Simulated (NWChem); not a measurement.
Isomers of C3H4F2, each optimised at B3LYP/6-31G* with NWChem, gas phase unless a solvent is named. Flexible species stand in one conformer each, which need not be the lowest. Pople sets run with spherical d functions. Relative energies count from the lowest isomer at each level and are electronic, without zero-point energy, on those geometries.

A: F[C@@H]1C[C@H]1F
B: FC(F)C=C
C: CC=C(F)F
D: FC1(F)CC1

| quantity | A | B | C | D |
|---|---|---|---|---|
| relative energy, PW6B95/def2-SVP (kcal/mol) | 15.6 | 2.5 | 0.0 | ___ |
| relative energy, BLYP/def2-SVP (kcal/mol) | 20.4 | 2.9 | 0.0 | ___ |
| dipole (D), B3LYP/6-31G* | 1.02 | 1.95 | 1.40 | ___ |

### Question
Some entries are withheld; supply them.

### Answer

- relative energy, PW6B95/def2-SVP (kcal/mol), D: 7.0
- relative energy, BLYP/def2-SVP (kcal/mol), D: 12.3
- dipole (D), B3LYP/6-31G*, D: 1.96
